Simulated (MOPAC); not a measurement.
# CH5BOS (SMILES CB(O)S): PM6-DH+

Wanted: a structure relaxation of CH5BOS. 

The results are computed with MOPAC 23.2.5.

3 further runs of the same task are left out: 2 that didn't finish, 1 set aside as unsound or not needed.

## Step 1: The system as given

The species is CH5BOS (9 atoms), meant as a singlet with charge 0. SMILES: `CB(O)S`. All atoms were displaced at random from a relaxed shape. The run starts from this shape.

Bond lengths: C1–B2 1.560 Å, B2–O3 1.358 Å, B2–S4 1.841 Å, C1–H5 1.104 Å, C1–H6 1.079 Å, C1–H7 1.094 Å, O3–H8 0.944 Å, S4–H9 1.347 Å. Some angles: C1–B2–O3 120.0°, C1–B2–S4 122.7°, O3–B2–S4 117.3°, B2–C1–H5 110.5°, B2–C1–H6 110.8°, B2–C1–H7 111.8°, B2–O3–H8 115.7°, B2–S4–H9 96.3°, H5–C1–H6 107.0°, H5–C1–H7 107.6°.

## Step 2: A structure relaxation at PM6-DH+

The input, ch5bos.mop:

```
EF DISP GNORM=0.02 MULLIK CYCLES=300 GRADIENTS PM6-DH+ AUX(PRECISION=9) THREADS=1
CH5BOS optimise
CB(O)S
C      0.220798 1     0.870961 1    -0.663942 1
B      0.094471 1    -0.462165 1     0.136096 1
O      0.875582 1    -1.524207 1    -0.187784 1
S     -1.098804 1    -0.682002 1     1.521220 1
H     -0.730237 1     1.108945 1    -1.170820 1
H      0.440753 1     1.695087 1    -0.003265 1
H      0.998791 1     0.812264 1    -1.430291 1
H      0.746092 1    -2.301762 1     0.331897 1
H     -1.631403 1     0.552954 1     1.454712 1
```

The run is started by

```
$ mopac ch5bos.mop
```

ch5bos.out:

```text
MOPAC v23.2.5
PM6-DH+ CALCULATION RESULTS
[...]
 *  GNORM      - EXIT WHEN GRADIENT NORM DROPS BELOW 0.020
[...]
           Empirical Formula: C H5 O B S  =     9 atoms
      MOLECULAR POINT GROUP   :   Cs
[...]
 CYCLE:     1 TIME:   0.008 TIME LEFT:  2.00D  GRAD.:    26.778 HEAT: -102.2942
[...]
 CYCLE:    69 TIME:   0.008 TIME LEFT:  2.00D  GRAD.:     0.030 HEAT: -103.3523
[...]
     SCF FIELD WAS ACHIEVED
[...]
                              SUM =       -103.35227 KCAL/MOL = FINAL HEAT OF FORMATION
          TOTAL ENERGY            =       -714.36353 EV
          ELECTRONIC ENERGY       =      -2057.32440 EV
          CORE-CORE REPULSION     =       1342.96087 EV
          COSMO AREA              =        111.27 SQUARE ANGSTROMS
          COSMO VOLUME            =         97.36 CUBIC ANGSTROMS
          GRADIENT NORM           =          0.02988          =       0.00996 PER ATOM
          IONIZATION POTENTIAL    =          9.457851 EV
          HOMO LUMO ENERGIES (EV) =         -9.458  0.180
          NO. OF FILLED LEVELS    =         12
          MOLECULAR WEIGHT        =         75.9199         POINT GROUP:  Cs
[...]
                             CARTESIAN COORDINATES
   1    C        0.223449674     0.873857321    -0.677989015
   2    B        0.075059176    -0.448937050     0.142795631
   3    O        0.862009460    -1.505963678    -0.166149567
   4    S       -1.096584847    -0.686460104     1.509511767
   5    H       -0.717763567     1.132412967    -1.166926442
   6    H        0.521381244     1.698778437    -0.027705198
   7    H        0.990264053     0.745252912    -1.447991441
   8    H        0.822937801    -2.333167715     0.289604412
   9    H       -1.696844534     0.523350225     1.541639367
           Empirical Formula: C H5 O B S  =     9 atoms
      MOLECULAR POINT GROUP   :   Cs
[...]
              NET ATOMIC CHARGES AND DIPOLE CONTRIBUTIONS
  ATOM NO.   TYPE          CHARGE      No. of ELECS.   s-Pop       p-Pop       d-Pop
    1          C          -0.581170        4.5812     1.09162     3.48955
    2          B           0.450382        2.5496     0.95780     1.59182
    3          O          -0.503027        6.5030     1.68516     4.81787
    4          S          -0.428360        6.4284     1.91695     4.39777     0.11364
    5          H           0.169086        0.8309     0.83091
    6          H           0.169371        0.8306     0.83063
    7          H           0.174668        0.8253     0.82533
    8          H           0.345718        0.6543     0.65428
    9          H           0.203333        0.7967     0.79667
 DIPOLE           X         Y         Z       TOTAL
 POINT-CHG.     0.093     1.204    -0.701     1.397
 HYBRID        -0.079    -0.491     0.331     0.597
 SUM            0.014     0.713    -0.370     0.804
[...]
 * JOB ENDED NORMALLY *
[...]
```

Run time: 0.22 s. Hardware: 1 thread of Arm Neoverse N1, shared host.

Steps, from the record of the run:

| step | energy from the first frame kept (eV) | largest force (eV/Å) |
| --- | --- | --- |
| 0 | 0.0000 | 0.5808 |
| 3 | -0.0331 | 0.3823 |
| 6 | -0.0398 | 0.1427 |
| 9 | -0.0430 | 0.1764 |
| 12 | -0.0450 | 0.0704 |
| 15 | -0.0456 | 0.0295 |
| 18 | -0.0457 | 0.0132 |
| 21 | -0.0458 | 0.0058 |
| 24 | -0.0458 | 0.0102 |
| 27 | -0.0458 | 0.0121 |
| 30 | -0.0458 | 0.0020 |
| 33 | -0.0458 | 0.0020 |
| 36 | -0.0458 | 0.0016 |
| 39 | -0.0458 | 0.0031 |
| 42 | -0.0458 | 0.0026 |
| 45 | -0.0457 | 0.0198 |
| 48 | -0.0459 | 0.0098 |
| 51 | -0.0459 | 0.0033 |
| 54 | -0.0459 | 0.0007 |
| 57 | -0.0459 | 0.0036 |
| 60 | -0.0459 | 0.0039 |
| 63 | -0.0459 | 0.0022 |
| 66 | -0.0459 | 0.0058 |
| 68 | -0.0459 | 0.0007 |

After the run. Bond lengths: C1–B2 1.564 Å, B2–O3 1.354 Å, B2–S4 1.816 Å, C1–H5 1.092 Å, C1–H6 1.092 Å, C1–H7 1.094 Å, O3–H8 0.945 Å, S4–H9 1.351 Å. Some angles: C1–B2–O3 119.1°, C1–B2–S4 124.5°, O3–B2–S4 116.4°, B2–C1–H5 110.7°, B2–C1–H6 110.6°, B2–C1–H7 109.7°, B2–O3–H8 123.3°, B2–S4–H9 100.8°, H5–C1–H6 108.8°, H5–C1–H7 108.5°.

## Step 3: Outcome

At PM6-DH+:

| quantity | value |
| --- | --- |
| total energy at the end | -26.25238 Eh |
| dipole moment | 0.80 D |
| HOMO energy | -9.46 eV |
| LUMO energy | 0.18 eV |
| HOMO–LUMO gap | 9.64 eV |
| dispersion energy | -1.49 kJ/mol |
| heat of formation | -103.4 kcal/mol |

**Reading.** At the final geometry: Bond lengths: C1–B2 1.564 Å, B2–O3 1.354 Å, B2–S4 1.816 Å, C1–H5 1.092 Å, C1–H6 1.092 Å, C1–H7 1.094 Å, O3–H8 0.945 Å, S4–H9 1.351 Å. Some angles: C1–B2–O3 119.1°, C1–B2–S4 124.5°, O3–B2–S4 116.4°, B2–C1–H5 110.7°, B2–C1–H6 110.6°, B2–C1–H7 109.7°, B2–O3–H8 123.3°, B2–S4–H9 100.8°, H5–C1–H6 108.8°, H5–C1–H7 108.5°. The optimisation took 68 steps and changed the energy by -0.046 eV. Mulliken charges run from -0.75 on C1 to +0.64 on B2.
